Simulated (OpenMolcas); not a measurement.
**Ti³⁺ with 3 ligands (iodide): CASSCF and CASPT2 levels and susceptibility**

Aim: the ligand-field states of Ti³⁺ in this surrounding, its lowest levels with spin-orbit coupling and its magnetic susceptibility.

Program: OpenMolcas 26.06. Level of theory: state-averaged CASSCF and CASPT2, spin-orbit coupling by RASSI with atomic mean-field integrals. These are calculated values, not measurements, unless marked.

**1. The atom as given**

* Species: Ti³⁺ (titanium, Z = 22, 19 electrons)
* Basis: ANO-RCC-VTZP [6s5p3d2f1g], 188 functions with the ligands
* Scalar Hamiltonian: DKH2, point nucleus
* Inactive shells: 1s 2s 2p 3s 3p of the metal, and all ligand shells
* Active space: 1 electron in 5 orbitals (3d)
* Some configurations of this space: 3d
* Orbitals: optimised for each spin and parity, averaged over all roots

Outer shells as boxes (Hund's rule):

3d
```
3d [↑ ][  ][  ][  ][  ]
```

Ti³⁺ is taken with 3 ligands (iodide) in trigonal planar coordination (D3h) at 2.75 Å. Ligand basis ANO-RCC-VDZP. The distances are assumed, not relaxed.

```xyz
4

Ti    0.0000    0.0000    0.0000
I     2.7500    0.0000    0.0000
I    -1.3750    2.3816    0.0000
I    -1.3750   -2.3816    0.0000
```

Each step is its own input file, run in one work folder so that later steps find the files of earlier ones. Labels, J, g values, rates, χT and fits are worked out afterwards by a script from the matrices that RASSI stores.

**2. Basis and integrals**

Contents of a.inp:

```
&GATEWAY
Coord
4

Ti 0.0 0.0 0.0
I 2.750000 0.000000 0.000000
I -1.375000 2.381570 0.000000
I -1.375000 -2.381570 0.000000
Basis=Ti.ANO-RCC-VTZP,I.ANO-RCC-VDZP
Group=NoSym
NoMove
AngMom=0.0 0.0 0.0
AMFI
RICD
&SEWARD
```

Command:

```sh
$ OMP_NUM_THREADS=1 MOLCAS_MEM=2457 MOLCAS_PROJECT=a pymolcas a.inp > a.log
```

Standard output:

```text
Basis set label: TI.ANO-RCC...6S5P3D2F1G.

      Electronic valence basis set:
      ------------------
      Associated Effective Charge  22.000000 au
      Associated Actual Charge     22.000000 au
      Nuclear Model: Point charge

      Shell  nPrim  nBasis  Cartesian Spherical Contaminant
         s      21       6        X
         p      15       5        X
         d      10       3                 X
         f       6       2                 X
         g       4       1                 X
                  Relativistic Douglas-Kroll-Hess integrals:
                    - DKH order of Hamiltonian: 2
                    - DKH order of Properties : 0
                  Atomic mean-field integrals
```

**3. CASSCF: doublets, 5 roots**

Contents of a.inp:

```
&RASSCF
FileOrb=start.orb
Symmetry=1
Spin=2
nActEl=1 0 0
Inactive=90
Ras2=5
CIRoot=5 5 1
SDav=5
CIMx=300
Iter=150 100
PrWF=0.3
OrbListing=Nothing
MaxOrb=0
LevShft=1.0
>>> COPY $Project.JobIph JOB001
```

start.orb holds start orbitals that the driver prepared beforehand, or those of the step before.

Standard output:

```text
Wave function specifications:
      -----------------------------

      Number of closed shell electrons         180
      Number of electrons in active shells       1
      Max number of holes in RAS1 space          0
      Max nr of electrons in RAS3 space          0
      Number of inactive orbitals               90
      Number of active orbitals                  5
      Number of secondary orbitals              93
      Spin quantum number                      0.5
      State symmetry                             1
Orbital specifications:
      -----------------------

      Symmetry species                           1
                                                 a
      Frozen orbitals                            0
      Inactive orbitals                         90
      Active orbitals                            5
      RAS1 orbitals                              0
      RAS2 orbitals                              5
      RAS3 orbitals                              0
      Secondary orbitals                        93
      Deleted orbitals                           0
      Number of basis functions                188
      Number of CSFs                             5
      Number of root(s) required                 5
      Iter CI   SX   CI       RASSCF       Energy    max ROT     max BLB   max BLB  Level Ln srch  Step   QN
          iter iter root      energy       change     param      element    value   shift minimum  type update
 Nr of preliminary CI iterations:   1
      Total energies have been shifted. Add               -22000.00 au
        1   1   12    0  -184.97946082    0.00E+00  -1.00E-01    9 115 1 -2.10E-01*  1.14   0.00    SX    NO
        2   1   12    0  -185.32319891   -3.44E-01* -4.88E-02   18  97 1  1.15E-01*  0.92   0.00    SX    NO
        3   1   12    0  -185.45664647   -1.33E-01* -3.21E-02   18  96 1  6.47E-02*  0.81   0.00    SX    NO
        4   1   12    0  -185.50740021   -5.08E-02* -1.98E-02   18  95 1  4.32E-02*  0.86   0.00    SX    NO
        5   1   12    0  -185.52387068   -1.65E-02* -2.24E-02   18  95 1  2.93E-02*  0.88   2.33    LS   YES
        6   1   12    0  -185.53204109   -8.17E-03* -1.25E-02   18  95 1  1.04E-02*  0.91   1.17    QN   YES
        7   1   11    0  -185.53408117   -2.04E-03* -1.22E-02   18  97 1 -8.69E-03*  0.90   2.06    LS   YES
        8   1   11    0  -185.53481184   -7.31E-04*  5.02E-03    9 115 1 -8.78E-03*  0.90   1.08    QN   YES
        9   1   10    0  -185.53533088   -5.19E-04*  3.03E-03   18  96 1 -3.32E-03*  0.90   1.62    LS   YES
       10   1   10    0  -185.53541908   -8.82E-05* -1.90E-03   18  95 1  3.19E-03*  0.90   1.02    QN   YES
       11   1   10    0  -185.53551954   -1.00E-04* -2.39E-03   18  95 1  1.93E-03*  0.90   2.27    LS   YES
       12   1    9    0  -185.53556557   -4.60E-05* -6.39E-04    9 115 1  2.22E-03*  0.90   1.01    QN   YES
       13   1    9    0  -185.53558466   -1.91E-05* -4.30E-04    8 139 1  9.10E-04*  0.90   1.67    LS   YES
       14   1    9    0  -185.53558831   -3.65E-06* -4.21E-04    6 137 1  1.14E-03*  0.90   1.00    QN   YES
       15   1    8    0  -185.53559221   -3.90E-06*  4.30E-04    3 113 1 -3.70E-04*  0.90   1.49    QN   YES
       16   1    8    0  -185.53559352   -1.31E-06* -1.70E-04    9 140 1 -2.32E-04*  0.90   1.33    QN   YES
       17   1    7    0  -185.53559380   -2.84E-07* -1.69E-04    6 137 1 -1.24E-04*  0.90   1.99    LS   YES
       18   1    7    0  -185.53559380    7.82E-09  -6.22E-05    5 115 1  1.48E-04*  0.90   0.47    LS   YES
       19   1    7    0  -185.53559384   -3.93E-08*  6.90E-05    5 115 1  1.16E-04*  0.90   1.33    QN   YES
       20   1    7    0  -185.53559389   -5.88E-08*  8.04E-05   22  91 1  4.63E-05   0.90   2.16    LS   YES
       21   1    7    0  -185.53559390   -6.21E-09  -3.77E-05    3 113 1 -8.00E-05   0.90   0.56    QN   YES
      Convergence after 21 iterations
       22   1    7    0  -185.53559392   -2.03E-08* -3.77E-05   22  91 1  2.93E-05   0.90   0.56    QN   YES
      Natural orbitals and occupation numbers for root  1
      sym 1:  -0.000000   0.000000   1.000000  -0.000000   0.000000
      Natural orbitals and occupation numbers for root  2
      sym 1:   0.000000   1.000000   0.000000   0.000000   0.000000
      Natural orbitals and occupation numbers for root  3
      sym 1:   0.000000   0.000000   0.000000   1.000000  -0.000000
::    RASSCF root number  1 Total energy: -22185.55467964
::    RASSCF root number  2 Total energy: -22185.54703676
::    RASSCF root number  3 Total energy: -22185.54703676
::    RASSCF root number  4 Total energy: -22185.51460821
::    RASSCF root number  5 Total energy: -22185.51460821
```

**4. State interaction with spin-orbit coupling**

Contents of a.inp:

```
&RASSI
NrOfJobIphs=1 5
1 2 3 4 5
IphNames
JOB001
EJob
SpinOrbit
DIPRint=1.0
SOCoupling=1000.0
Subsets=2
Property=9
'ANGMOM' 1 'ANGMOM' 2 'ANGMOM' 3 'MLTPL  1' 1 'MLTPL  1' 2 'MLTPL  1' 3
'AMFI' 1 'AMFI' 2 'AMFI' 3
SOProperty=3
'ANGMOM' 1 'ANGMOM' 2 'ANGMOM' 3
```

Standard output:

```text
SPIN-FREE ENERGIES:
  (Shifted by EMIN (a.u.) =     -22185.5546796473)

 SF State       Relative EMIN(au)   Rel lowest level(eV)    D:o, cm**(-1)

     1             0.0000000000        0.0000000000              0.0000
     2             0.0076428836        0.2079734587           1677.4191
     3             0.0076428844        0.2079734805           1677.4192
     4             0.0400714310        1.0903991876           8794.6626
     5             0.0400714336        1.0903992571           8794.6631
     Dipole printing threshold changed to   1.00000000E+00

++ Dipole transition strengths (spin-free states):
   -----------------------------------------------
     for osc. strength at least  1.00000000E+00

  ( Max oscillator strength is only    2.0876262150266582E-004 )
--
Eigenvalues of complex Hamiltonian:
   -----------------------------------
  (Shifted by EMIN (a.u.) =     -22185.5546796473)

 SO State       Relative EMIN(au)   Rel lowest level(eV)    D:o, cm**(-1)

     1            -0.0000406429        0.0000000000              0.0000
     2            -0.0000406429        0.0000000000              0.0000
     3             0.0073843034        0.2020430814           1629.5874
     4             0.0073843034        0.2020430814           1629.5874
     5             0.0079346118        0.2170177345           1750.3661
     6             0.0079346118        0.2170177345           1750.3661
     7             0.0395465746        1.0772230639           8688.3900
     8             0.0395465746        1.0772230639           8688.3900
     9             0.0406037858        1.1059912475           8920.4210
    10             0.0406037858        1.1059912475           8920.4210
Weights of the five most important spin-orbit-free states for each spin-orbit state.

 SO State  Total energy (au)           Spin-free states, spin, and weights
 -------------------------------------------------------------------------------------------------------
    1        -0.000041       1 0.5  0.9945    2 0.5  0.0027    3 0.5  0.0027    4 0.5  0.0000    5 0.5  0.0000
    2        -0.000041       1 0.5  0.9945    2 0.5  0.0027    3 0.5  0.0027    4 0.5  0.0000    5 0.5  0.0000
    3         0.007384       2 0.5  0.4973    3 0.5  0.4973    1 0.5  0.0055    5 0.5  0.0000    4 0.5  0.0000
    4         0.007384       2 0.5  0.4973    3 0.5  0.4973    1 0.5  0.0055    5 0.5  0.0000    4 0.5  0.0000
    5         0.007935       3 0.5  0.4999    2 0.5  0.4999    4 0.5  0.0001    5 0.5  0.0001    1 0.5  0.0000
    6         0.007935       3 0.5  0.4999    2 0.5  0.4999    4 0.5  0.0001    5 0.5  0.0001    1 0.5  0.0000
    7         0.039547       4 0.5  0.5000    5 0.5  0.5000    3 0.5  0.0000    2 0.5  0.0000    1 0.5  0.0000
    8         0.039547       4 0.5  0.5000    5 0.5  0.5000    3 0.5  0.0000    2 0.5  0.0000    1 0.5  0.0000
    9         0.040604       5 0.5  0.4999    4 0.5  0.4999    3 0.5  0.0001    2 0.5  0.0001    1 0.5  0.0000
   10         0.040604       5 0.5  0.4999    4 0.5  0.4999    3 0.5  0.0001    2 0.5  0.0001    1 0.5  0.0000
 -------------------------------------------------------------------------------------------------------
```

These steps took 98 s in all on 1 thread of Arm Neoverse V1, shared host.

States without spin-orbit coupling:

| state | degeneracy | E (cm-1) |
| --- | --- | --- |
| 2A1 | 1 | 0 |
| 2E | 2 | 1677 |
| 2E | 2 | 8795 |

With spin-orbit coupling:

| E (cm-1) | Degeneracy | Label | 2S+1 | g |
| --- | --- | --- | --- | --- |
| 0.0 | 2 | E1/2 | 2 | 1.65 1.65 1.99 |
| 1630 | 2 | E1/2 | 2 | 0.10 0.35 0.35 |
| 1750 | 2 | E3/2 | 2 | 0.00 0.00 3.90 |
| 8688 | 2 | E1/2 | 2 | 0.00 0.00 5.14 |
| 8920 | 2 | E3/2 | 2 | 0.00 0.00 1.14 |

Labels of spin-orbit levels are those of the rotation subgroup (D3 for D3h). Principal g values are given for doublets only; a zero marks a field direction without first-order Zeeman splitting.

Powder χT (cm³ K/mol): 0.30 at 2 K, 0.30 at 5 K, 0.30 at 10 K, 0.31 at 20 K, 0.32 at 50 K, 0.35 at 100 K, 0.38 at 150 K, 0.40 at 200 K, 0.43 at 250 K, 0.46 at 300 K.

The orbitals of the open shell are 88 to 96 % metal; the Mulliken charge of the metal is +0.72 e.

**5. CASPT2: IPEA 0.25, imaginary shift 0.1 (60 orbitals frozen, the lowest in energy)**

Contents of a.inp:

```
>>> COPY JOB001 $Project.JobIph
&CASPT2
Multistate=5 1 2 3 4 5
NoMult
Frozen=60
IPEA=0.25
Imaginary=0.1
MaxIter=60
WThr=0.0 0.3 0.05
PrWF=0.5
NoMix
```

Standard output:

```text
Orbital specifications:
      -----------------------

      Symmetry species                           1
                                                 a
      Frozen orbitals                           60
      Inactive orbitals                         30
      Active orbitals                            5
      Secondary orbitals                        93
      Deleted orbitals                           0
      Number of basis functions                188
Type of calculation                        SS-CASPT2
      Fock operator                              state-specific
      IPEA shift                                 0.25
      Real shift                                 0.00
      Imaginary shift                            0.10
      The input orbitals will be transformed to quasi-canonical
Reference energy:      -22185.5546796473
      E2 (Non-variational):      -1.6917472954
      Shift correction:          -0.0017281198
      E2 (Variational):          -1.6934754151
      Total energy:          -22187.2481550624
      Residual norm:              0.0000001964
      Reference weight:           0.70792
      Contributions to the CASPT2 correlation energy
      Active & Virtual Only:         -0.0000000039
      One Inactive Excited:          -0.0596189704
      Two Inactive Excited:          -1.6321283211
Reference energy:      -22185.5470367637
      E2 (Non-variational):      -1.6890426441
      Shift correction:          -0.0017099468
      E2 (Variational):          -1.6907525910
      Total energy:          -22187.2377893546
      Residual norm:              0.0000002513
      Reference weight:           0.70943
      Contributions to the CASPT2 correlation energy
      Active & Virtual Only:          0.0000000026
      One Inactive Excited:          -0.0616356458
      Two Inactive Excited:          -1.6274070009
::    CASPT2 Root  1     Total energy: -22187.24815506
::    CASPT2 Root  2     Total energy: -22187.23778935
::    CASPT2 Root  3     Total energy: -22187.23778984
::    CASPT2 Root  4     Total energy: -22187.20273218
::    CASPT2 Root  5     Total energy: -22187.20273263
```

This run: 2 min of run time, 1 thread of Arm Neoverse V1, shared host.

SS-CASPT2: lowest energy less the reference's lowest, -1.6935 hartree; reference weights 0.708 to 0.710.

States without spin-orbit coupling:

| state | degeneracy | E (cm-1) |
| --- | --- | --- |
| 2A1 | 1 | 0 |
| 2E | 2 | 2275 |
| 2E | 2 | 9969 |

With spin-orbit coupling:

```
E (cm-1)  Degeneracy  Label  2S+1               g
       0           2   E1/2     2  1.75 1.75 2.00
    2220           2   E1/2     2  0.10 0.25 0.25
    2350           2   E3/2     2  0.00 0.00 3.90
    9860           2   E1/2     2  0.00 0.00 5.14
   10090           2   E3/2     2  0.00 0.00 1.14
```

Powder χT (cm³ K/mol): 0.32 at 2 K, 0.32 at 5 K, 0.32 at 10 K, 0.32 at 20 K, 0.34 at 50 K, 0.36 at 100 K, 0.38 at 150 K, 0.40 at 200 K, 0.42 at 250 K, 0.44 at 300 K.

**6. The methods side by side**

A. CASSCF
B. SS-CASPT2, IPEA 0.25, imaginary shift 0.1 (60 orbitals frozen, the lowest in energy)

| method | ground state | first state of that spin (cm-1) | first gap with spin-orbit (cm-1) | χT at 300 K |
| --- | --- | --- | --- | --- |
| A | 2A1 | 2E 1677 | 1629.6 | 0.46 |
| B | 2A1 | 2E 2275 | 2222.3 | 0.44 |

**7. Outcome**

| quantity | value |
| --- | --- |
| method | SS-CASPT2, IPEA 0.25, imaginary shift 0.1 (60 orbitals frozen, the lowest in energy) |
| spin-free ground state | 2A1, 1-fold in its orbital part |
| first state of the same spin within the active space | 2E at 2270 cm⁻¹ |
| lowest level | 2-fold E1/2, g = 1.75, 1.75, 2.00 |
| next level | 2222.3 cm⁻¹ |
| χT at 300 K | 0.44 cm³ K/mol |
| effective moment at 300 K | 1.87 μB |

Cost by method:

| method | time of its own steps | time with the reference |
| --- | --- | --- |
| A. CASSCF | 98 s | 98 s |
| B. SS-CASPT2, IPEA 0.25, imaginary shift 0.1 (60 orbitals frozen, the lowest in energy) | 2 min | 3.6 min |

Times are of one thread on a shared host.

**Reading.** The spin-free ground state (2A1) is 1-fold and keeps the highest spin of the shell. χT at 300 K is 0.44, against 0.38 cm³ K/mol for the spin alone, so orbital moment adds to it. The frozen orbitals are chosen by energy, so an outer shell of the metal can be frozen while a deeper shell elsewhere is correlated. The bonds are covalent and no ligand orbital is active, so the numbers are rough.
